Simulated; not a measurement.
# RaF2: a line through an energy map, part 2 of 2

Aim: follow the energy of RaF₂ (Fm-3m, No. 225; 6 atoms in the cell) along one coordinate, amplitude of mode 4 (49 cm⁻¹), with the other held at amplitude of mode 5 (49 cm⁻¹) = −0.065 Å.

DFT PBE, scalar-relativistic, plane waves, PAW. The steps go on from the part before.

## 7. Grid point (−0.130 Å, −0.065 Å)

The input, input.yaml:

```yaml
crystal:
  lattice:
    - [0.0, -3.2211402822, -3.2211402822]
    - [-3.2211402822, 0.0, -3.2211402822]
    - [3.2211402822, 3.2211402822, -6.4422805645]
  atoms:
    - { symbol: Ra, position: [0.4867400016, 0.5363979106, 0.5] }
    - { symbol: Ra, position: [0.0132599984, -0.0363979106, 0.0] }
    - { symbol: F, position: [0.117370953, 0.1459412825, 0.625] }
    - { symbol: F, position: [0.632629047, 0.6040587175, 0.125] }
    - { symbol: F, position: [0.382629047, 0.3540587175, 0.875] }
    - { symbol: F, position: [0.867370953, 0.8959412825, 0.375] }
basis:
  ecutwfc: 600
  ecutrho_ratio: 5
kpoints:
  mp_grid: { grid: [6, 6, 6] }
hamiltonian:
  xc: pbe
scf:
  occupations: { method: gaussian, width: 0.05 }
output:
  forces: true
  stress: true
  eigenvalues: true
  write_density: true
  write_potential: true
  elf: true
  volumetric_format: npy
```

Command:

```
$ dft run input.yaml --threads 4 --pin off --max-ram 10240MiB --backend cpu --events-out ev --progress --plain --runs-dir out
```

The log of the run:

```text
Warning: RAYON_NUM_THREADS=4 ignored (pool sized by the plan → 4); use --threads N
Engine: dft, x86_64-unknown-linux-gnu
Pseudopotentials: kind: paw
Pseudopotential: Ra, paw, valence charge 20, recommended cutoff 540 eV (normal), Ra.paw
Pseudopotential: F, paw, valence charge 7, recommended cutoff 420 eV (normal), F.paw
Functional definition: PBE
  parameter kappa = 0.804
  parameter beta = 0.06672455060314922
  exchange = pbe_x(kappa = kappa, mu = beta*pi^2/3)
  correlation = pbe_c(beta = beta)
Crystal: 6 atoms, lattice volume = 133.687 Å³
Basis set: ecut = 600 eV, 4481 PW (Γ), exchange–correlation on 90×90×144 points (8 copies of the dense FFT grid, shifted against one another)
Bands: 41, of which v1, the nominal top of the filled ones, is band 34 counted from 1 (33 counted from 0)
Symmetry: 2 space group operations
Space group: P-1 (ITA 2), of the structure as read, at distance tolerance 5.1e-5 Å
k-points: 112 of 216
Non-local potential: Ra, projectors of the file, l = 0: 3, l = 1: 3, l = 2: 3, l = 3: 3
Non-local potential: F, projectors of the file, l = 0: 2, l = 1: 2, l = 2: 1
PAW form: soft (Blöchl's): semilocal exchange-correlation on the pseudo side does not see the compensation charge
PAW one-centre angular grid: Ra, 590 points (default); XC on 64 Gauss nodes
PAW one-centre angular grid: F, 110 points (default); XC on 64 Gauss nodes
Initial density: superposition of atomic densities (chi_scale 0.1, normalization cell, long waves kept (reshape's long-wave potential 0.00 eV rms))
Initial wavefunctions: pseudopotential atomic-orbital guess
Functional: x = pbe(κ = 0.804, μ = 0.2195149727645171), c = pbe(β = 0.06672455060314922)
SCF iter   1: F=—  HF=-33977.066764 eV  |F-HF|=—  |Δ(HF+E_count)|=         —  Δρ=2.18e-1  dr2=6.07e1  ethr=3.10e-3  ⟨swp⟩=15.4  Hψ=29358  notcnv=0  defer=1
preconditioner: auto → Resta (q_TF=auto, 2.438 Å⁻¹)  ε∞=3.9  [insulator: Δε(μ)=2.294 eV  Ē_g=12.594 eV  σ=0.050 eV  W_gap=1.00  n_scr=28 (ndim 8)  ℏωp=21.3 eV  f_vac=0.032  D(μ)=0.00/eV (n_scr^D=0)  ε∞_Penn≈3.9]
SCF iter   2: F=—  HF=-33964.264644 eV  |F-HF|=—  |Δ(HF+E_count)|=    1.28e1  Δρ=9.95e-2  dr2=8.65e0  ethr=3.10e-3  ⟨swp⟩=6.4  Hψ=14010  notcnv=0  defer=188
SCF iter   3: F=—  HF=-33962.051917 eV  |F-HF|=—  |Δ(HF+E_count)|=    2.21e0  Δρ=2.66e-2  dr2=1.73e0  ethr=3.10e-3  ⟨swp⟩=3.9  Hψ=9196  notcnv=0  defer=187
SCF iter   4: F=—  HF=-33961.406992 eV  |F-HF|=—  |Δ(HF+E_count)|=   6.45e-1  Δρ=1.11e-2  dr2=1.93e-1  ethr=2.55e-3  ⟨swp⟩=3.1  Hψ=9386  notcnv=0  defer=187
SCF iter   5: F=—  HF=-33961.398559 eV  |F-HF|=—  |Δ(HF+E_count)|=   8.43e-3  Δρ=2.53e-3  dr2=8.32e-3  ethr=2.83e-4  ⟨swp⟩=3.9  Hψ=7780  notcnv=0  defer=187
SCF iter   6: F=—  HF=-33961.409028 eV  |F-HF|=—  |Δ(HF+E_count)|=   1.05e-2  Δρ=7.85e-4  dr2=9.77e-4  ethr=1.22e-5  ⟨swp⟩=3.4  Hψ=8537  notcnv=0  defer=187
SCF iter   7: F=—  HF=-33961.410278 eV  |F-HF|=—  |Δ(HF+E_count)|=   1.25e-3  Δρ=3.68e-4  dr2=2.42e-4  ethr=1.44e-6  ⟨swp⟩=2.0  Hψ=7451  notcnv=0  defer=187
SCF iter   8: F=—  HF=-33961.410358 eV  |F-HF|=—  |Δ(HF+E_count)|=   8.02e-5  Δρ=6.99e-5  dr2=4.56e-6  ethr=3.56e-7  ⟨swp⟩=2.0  Hψ=6610  notcnv=0  defer=187
SCF iter   9: F=—  HF=-33961.410433 eV  |F-HF|=—  |Δ(HF+E_count)|=   7.48e-5  Δρ=7.07e-5  dr2=3.85e-6  ethr=6.71e-9  ⟨swp⟩=2.0  Hψ=7021  notcnv=0  defer=187
SCF iter  10: F=-33961.410432 eV  HF=-33961.410432 eV  |F-HF|=5.29e-8  |Δ(HF+E_count)|=   8.69e-7  Δρ=4.69e-6  dr2=1.53e-8  ethr=1.47e-10  ⟨swp⟩=19.9  Hψ=49753  notcnv=0
SCF 1 converged in 10 iterations: F = -33961.410432 eV  dr2 = 1.53e-8
SCF converged after 10 iterations
Free energy (F): -33961.410432 eV
Harris-Foulkes:  -33961.410432 eV  (|F-HF|=5.29e-8)
Internal energy: -33961.410432 eV  (E = F + TS)
E sigma→0 (E₀):  -33961.410432 eV
Fermi energy:    7.377504 eV
--- Per-component energies (eV) ---
  E_band       = -1220.801843
  E_kinetic    = 1478.786279
  E_local      = -8305.056550  (includes V_loc(G=0)·N_el)
  E_nonlocal   = 1264.338834
  E_hartree    = 3126.168323
  E_xc         = -1520.154083
  E_vxc        = -803.913037  (∫ρ·V_xc dr)
  E_paw        = -23658.133939  (= ΣΔE_a)
  E_vpaw       = -1107.293321  (= ΣTr[D̂ρ^β])
  E_aug_tail   = 0.000760  (compensation charges beyond the density's cutoff)
  E_ewald      = -6347.360056
  E_smearing   = -0.000000  (= −TS)
  E_closure    = -0.000000  (closes the sum)
  Σ components = -33961.410432   (vs F -33961.410432, Δ=0.00e0)
--- Forces (eV/Å), atoms counted from 1 ---
  atom   1  Ra     0.23549048    -0.08745079     0.15168573
  atom   2  Ra    -0.23549048     0.08745079    -0.15168573
  atom   3  F      0.00322925     0.01193233    -0.00100575
  atom   4  F     -0.02103071     0.01983528    -0.01530194
  atom   5  F     -0.00322925    -0.01193233     0.00100575
  atom   6  F      0.02103071    -0.01983528     0.01530194
  max |Σ_I F_I| component: 3.47e-18 eV/Å
--- Stress (GPa, compression-positive) ---
       -0.064566      -0.012634       0.026495
       -0.012634       0.056989      -0.018389
        0.026495      -0.018389       0.018131
  P = ⅓ Tr σ = 0.0035 GPa (0.035 kbar)
--- Band table (eV; the first three rows and the last of 112) ---
  k-point 0: bands = ["-54.3802", "-54.3802", "-54.3798", "-54.3798", "-54.3764", "-54.3764", "-54.3746", "-54.3746", "-54.3746", "-54.3746", "-20.5056", "-20.4204", "-14.6889", "-14.5969", "-14.5904", "-14.5181", "-2.3740", "-2.2584", "-2.2553", "-2.0710", "-2.0694", "-2.0574", "3.0816", "3.0857", "3.0973", "3.4236", "3.4279", "3.6920", "4.1259", "4.2708", "4.2826", "4.2858", "4.2875", "4.2878", "10.3404", "13.2045", "13.5449", "13.8595", "13.8851", "14.0633", "14.1641"]
  k-point 1: bands = ["-54.3802", "-54.3802", "-54.3798", "-54.3798", "-54.3764", "-54.3764", "-54.3746", "-54.3746", "-54.3746", "-54.3746", "-20.5000", "-20.4262", "-14.6826", "-14.5976", "-14.5911", "-14.5226", "-2.3562", "-2.2475", "-2.2452", "-2.0851", "-2.0825", "-2.0778", "3.1080", "3.1095", "3.1622", "3.4103", "3.4145", "3.7174", "4.0578", "4.2194", "4.2648", "4.2670", "4.2946", "4.2979", "10.5160", "12.8422", "13.8094", "13.8226", "13.9134", "14.0882", "14.2320"]
  k-point 2: bands = ["-54.3802", "-54.3802", "-54.3798", "-54.3798", "-54.3764", "-54.3764", "-54.3746", "-54.3746", "-54.3746", "-54.3746", "-20.4847", "-20.4421", "-14.6654", "-14.6166", "-14.5755", "-14.5356", "-2.3064", "-2.2208", "-2.2181", "-2.1410", "-2.1150", "-2.1102", "3.1651", "3.1678", "3.3405", "3.3768", "3.3795", "3.7735", "3.8953", "4.0911", "4.2431", "4.2460", "4.2956", "4.2998", "10.9917", "12.2895", "13.7462", "13.7667", "14.1090", "14.1190", "14.6142"]
  k-point 111: bands = ["-54.3802", "-54.3802", "-54.3798", "-54.3798", "-54.3764", "-54.3764", "-54.3746", "-54.3746", "-54.3745", "-54.3745", "-20.4116", "-20.4006", "-14.7132", "-14.6794", "-14.6269", "-14.6149", "-2.4958", "-2.4119", "-2.3982", "-2.3865", "-2.1592", "-2.1102", "3.2885", "3.3152", "3.6763", "3.7168", "3.7441", "3.8354", "4.0607", "4.1061", "4.2567", "4.2960", "4.3236", "4.3452", "12.0738", "12.1483", "13.9785", "13.9887", "14.3008", "14.3876", "14.8770"]
```

It took 13 s on 4 threads of Intel Xeon 6975P-C (Granite Rapids), shared host; peak memory 1.3 GiB.

Density in a lattice plane of the grid's cell (edges 4.56 and 7.89 Å, at 0.146 of the third edge), which holds F.

Ten even steps from '0' (-0.05 e/Å³) to '9' (10.59 e/Å³):
```
11000000000012
10000000000000
00000000000000
00000000000000
00000000000000
12100000000000
39820000000000
17941000000000
01210000000000
00000000000000
00000000000000
00000000000000
00000000000000
00000000000000
00000000000000
00000000000000
00000000000000
00000000000000
10000000000011
11000000000112
```
Columns run along the first of these edges and rows up along the second, over one cell in 14 and 20 even steps from the bottom left corner. Atoms in the plane (fractional): F at (0.12, 0.62).

ELF in the same plane.

Values, 12 rows by 6 columns:
```
0.71 0.47 0.34 0.68 0.09 0.71
0.38 0.17 0.18 0.63 0.21 0.15
0.41 0.30 0.02 0.11 0.05 0.05
0.81 0.78 0.33 0.03 0.04 0.18
0.78 0.73 0.52 0.09 0.28 0.05
0.15 0.62 0.26 0.05 0.13 0.06
0.02 0.05 0.02 0.04 0.18 0.14
0.11 0.00 0.00 0.07 0.39 0.44
0.05 0.00 0.00 0.01 0.07 0.13
0.09 0.01 0.00 0.01 0.07 0.15
0.69 0.17 0.02 0.02 0.51 0.71
0.65 0.44 0.18 0.20 0.35 0.68
```
Columns run along the first of these edges and rows up along the second, over one cell in 6 and 12 even steps from the bottom left corner. Atoms in the plane (fractional): F at (0.12, 0.62).

Both are smooth fields of the valence electrons: close to the nuclei they are not physical.

Maxima of ELF outside the ion cores: 0.82 in the shell around F, 0.6 Å from F; 0.76 beside Ra, off the lines to its neighbours, 1.1 Å from Ra.

Energy on the map's scale: 45 meV.

## 8. The same system, input altered

input.yaml: that of step 7 with these lines changed.

```diff
@@ -6,3 +6,3 @@
   atoms:
-    - { symbol: Ra, position: [0.4867400016, 0.5363979106, 0.5] }
+    - { symbol: Xx, position: [0.4867400016, 0.5363979106, 0.5] }
     - { symbol: Ra, position: [0.0132599984, -0.0363979106, 0.0] }
@@ -21,9 +21,6 @@
   occupations: { method: gaussian, width: 0.05 }
+  max_iter: 50
 output:
   forces: true
+  eigenvalues: true
   stress: true
-  eigenvalues: true
-  write_density: true
-  write_potential: true
-  elf: true
-  volumetric_format: npy
```

Command:

```
$ dft run input.yaml --threads 4 --pin off --max-ram 10240MiB --backend cpu --events-out ev --progress --plain --runs-dir out
```

The log of the run:

```text
Error: YAML parse error: error: line 7 column 17: `Xx` is not an element symbol (H … Og, case-exact)
 --> <input>:7:17
  |
5 |     - [3.2211402822, 3.2211402822, -6.4422805645]
6 |   atoms:
7 |     - { symbol: Xx, position: [0.4867400016, 0.5363979106, 0.5] }
  |                 ^ `Xx` is not an element symbol (H … Og, case-exact)
8 |     - { symbol: Ra, position: [0.0132599984, -0.0363979106, 0.0] }
9 |     - { symbol: F, position: [0.117370953, 0.1459412825, 0.625] }
  |
```

Wall time 0.02 s (4 threads of Intel Xeon 6975P-C (Granite Rapids), shared host); peak memory 0.031 GiB.

## 9. What went wrong

The run ended at the input check. The line that matters: «line 7 column 17: `Xx` is not an element symbol (H … Og, case-exact)»

The element symbol can't be resolved, so no basis or potential can be found for that atom.

Fix: write the element's symbol correctly.

## 10. Grid point (−0.065 Å, −0.065 Å)

The input, input.yaml:

```yaml
crystal:
  lattice:
    - [0.0, -3.2211402822, -3.2211402822]
    - [-3.2211402822, 0.0, -3.2211402822]
    - [3.2211402822, 3.2211402822, -6.4422805645]
  atoms:
    - { symbol: Ra, position: [0.4989186056, 0.5206981431, 0.5] }
    - { symbol: Ra, position: [0.0010813944, -0.0206981431, 0.0] }
    - { symbol: F, position: [0.1243778273, 0.1369085314, 0.625] }
    - { symbol: F, position: [0.6256221727, 0.6130914686, 0.125] }
    - { symbol: F, position: [0.3756221727, 0.3630914686, 0.875] }
    - { symbol: F, position: [0.8743778273, 0.8869085314, 0.375] }
basis:
  ecutwfc: 600
  ecutrho_ratio: 5
kpoints:
  mp_grid: { grid: [6, 6, 6] }
hamiltonian:
  xc: pbe
scf:
  occupations: { method: gaussian, width: 0.05 }
output:
  forces: true
  stress: true
  eigenvalues: true
```

Command:

```
$ dft run input.yaml --threads 4 --pin off --max-ram 10240MiB --backend cpu --events-out ev --progress --plain --runs-dir out
```

The log of the run (excerpt; [...] marks lines left out):

```text
[...]
SCF converged after 10 iterations
Free energy (F): -33961.437470 eV
[...]
E sigma→0 (E₀):  -33961.437470 eV
Fermi energy:    7.374578 eV
[...]
--- Forces (eV/Å), atoms counted from 1 ---
  atom   1  Ra     0.13455087    -0.00706176     0.12757953
  atom   2  Ra    -0.13455087     0.00706176    -0.12757953
  atom   3  F      0.00530819     0.00759066     0.00659816
  atom   4  F     -0.00790864     0.00825787    -0.00588475
  atom   5  F     -0.00530819    -0.00759066    -0.00659816
  atom   6  F      0.00790864    -0.00825787     0.00588475
[...]
--- Stress (GPa, compression-positive) ---
       -0.009646       0.001224       0.014006
        0.001224       0.036284      -0.002962
        0.014006      -0.002962      -0.005010
  P = ⅓ Tr σ = 0.0072 GPa (0.072 kbar)
--- Band table (eV; the first three rows and the last of 112) ---
[...]
```

Run time: 11 s. Hardware: 4 threads of Intel Xeon 6975P-C (Granite Rapids), shared host; peak memory 1.4 GiB.

Energy on the map's scale: 18 meV.

## 11. Grid point (0.000 Å, −0.065 Å)

The input, input.yaml:

```yaml
crystal:
  lattice:
    - [0.0, -3.2211402822, -3.2211402822]
    - [-3.2211402822, 0.0, -3.2211402822]
    - [3.2211402822, 3.2211402822, -6.4422805645]
  atoms:
    - { symbol: Ra, position: [0.5110972096, 0.5049983756, 0.5] }
    - { symbol: Ra, position: [-0.0110972096, -0.0049983756, 0.0] }
    - { symbol: F, position: [0.1313847017, 0.1278757804, 0.625] }
    - { symbol: F, position: [0.6186152983, 0.6221242196, 0.125] }
    - { symbol: F, position: [0.3686152983, 0.3721242196, 0.875] }
    - { symbol: F, position: [0.8813847017, 0.8778757804, 0.375] }
basis:
  ecutwfc: 600
  ecutrho_ratio: 5
kpoints:
  mp_grid: { grid: [6, 6, 6] }
hamiltonian:
  xc: pbe
scf:
  occupations: { method: gaussian, width: 0.05 }
output:
  forces: true
  stress: true
  eigenvalues: true
```

Command:

```
$ dft run input.yaml --threads 4 --pin off --max-ram 10240MiB --backend cpu --events-out ev --progress --plain --runs-dir out
```

The log of the run (excerpt; [...] marks lines left out):

```text
Warning: RAYON_NUM_THREADS=4 ignored (pool sized by the plan → 4); use --threads N
[...]
[... 4 set-up lines as earlier in the session ...]
[...]
Crystal: 6 atoms, lattice volume = 133.687 Å³
Basis set: ecut = 600 eV, 4481 PW (Γ), exchange–correlation on 90×90×144 points (8 copies of the dense FFT grid, shifted against one another)
Bands: 41, of which v1, the nominal top of the filled ones, is band 34 counted from 1 (33 counted from 0)
[... 2 set-up lines as earlier in the session ...]
k-points: 112 of 216
[...]
SCF iter   1: F=—  HF=-33977.066497 eV  |F-HF|=—  |Δ(HF+E_count)|=         —  Δρ=2.17e-1  dr2=6.03e1  ethr=3.10e-3  ⟨swp⟩=15.7  Hψ=29401  notcnv=0  defer=2
[...]
SCF iter  10: F=-33961.446475 eV  HF=-33961.446475 eV  |F-HF|=2.24e-8  |Δ(HF+E_count)|=   1.63e-7  Δρ=5.52e-6  dr2=2.20e-8  ethr=1.47e-10  ⟨swp⟩=11.9  Hψ=29537  notcnv=0
[...]
SCF converged after 10 iterations
Free energy (F): -33961.446475 eV
[...]
E sigma→0 (E₀):  -33961.446475 eV
Fermi energy:    7.373535 eV
[...]
--- Forces (eV/Å), atoms counted from 1 ---
  atom   1  Ra     0.03261434     0.07226438     0.10452809
  atom   2  Ra    -0.03261434    -0.07226438    -0.10452809
  atom   3  F      0.00500479     0.00481678     0.00673980
  atom   4  F      0.00189508    -0.00215847    -0.00352084
  atom   5  F     -0.00500479    -0.00481678    -0.00673980
  atom   6  F     -0.00189508     0.00215847     0.00352084
[...]
--- Stress (GPa, compression-positive) ---
        0.020635       0.003223       0.002236
        0.003223       0.010047       0.006161
        0.002236       0.006161      -0.004522
  P = ⅓ Tr σ = 0.0087 GPa (0.087 kbar)
--- Band table (eV; the first three rows and the last of 112) ---
[...]
```

Run time: 11 s. Hardware: 4 threads of Intel Xeon 6975P-C (Granite Rapids), shared host; peak memory 1.4 GiB.

That is 9 meV from the zero.

## 12. Results

This closing draws on all 2 parts.

```
amplitude of mode 4 (49 cm⁻¹), largest displacement (Å)  step  energy (meV)  slope (meV per Å)  pressure (GPa)  band gap on the k-mesh (eV)  largest force on an atom (eV/Å)
                                                 −0.325     3           235              −1388           0.010                        5.795                             0.67
                                                 −0.260     4           153              −1112           0.000                        5.854                             0.54
                                                 −0.195     6            90               −834           0.000                        5.897                             0.41
                                                 −0.130     7            45               −555           0.004                        5.926                             0.29
                                                 −0.065    10            18               −277           0.007                        5.943                             0.19
                                                  0.000    11             9                  0           0.009                        5.949                             0.13
                                                  0.065     –            18                277           0.007                        5.944                             0.19
                                                  0.130     –            45                555           0.004                        5.926                             0.29
                                                  0.195     –            90                833           0.000                        5.896                             0.41
                                                  0.260     –           153               1111           0.000                        5.854                             0.54
                                                  0.325     –           235               1387           0.009                        5.795                             0.67
```

Energies count from the relaxed high-symmetry cell. Rows without a step come from runs not printed here or follow by symmetry. Slopes come from the forces (and the stress, where the cell changes), not from differences of energies.

```tsv
run	outcome
step 5, run with ecutwfc 400 eV (against step 4)	+10.6 meV/atom
step 8, run with an altered structure (against step 7)	refused
```

What this shows: Along the line the energy is lowest at 0.000 Å, 9 meV from the zero. A fit to energies and slopes at the lowest point and its two neighbours puts the minimum at 0.0000 Å, with a curvature of about 4300 meV per Å². The highest point computed, at −0.325 Å, lies 226 meV above the lowest. This is one cut through a surface in two coordinates; the map's lowest point lies off it. With the other coordinates free, the energies away from the reference would be the same or lower. These runs have no spin-orbit coupling; with Ra it would split and shift bands.

These are semilocal Kohn-Sham gaps, which aren't the measured quantity. Such gaps usually fall short of the measured ones.
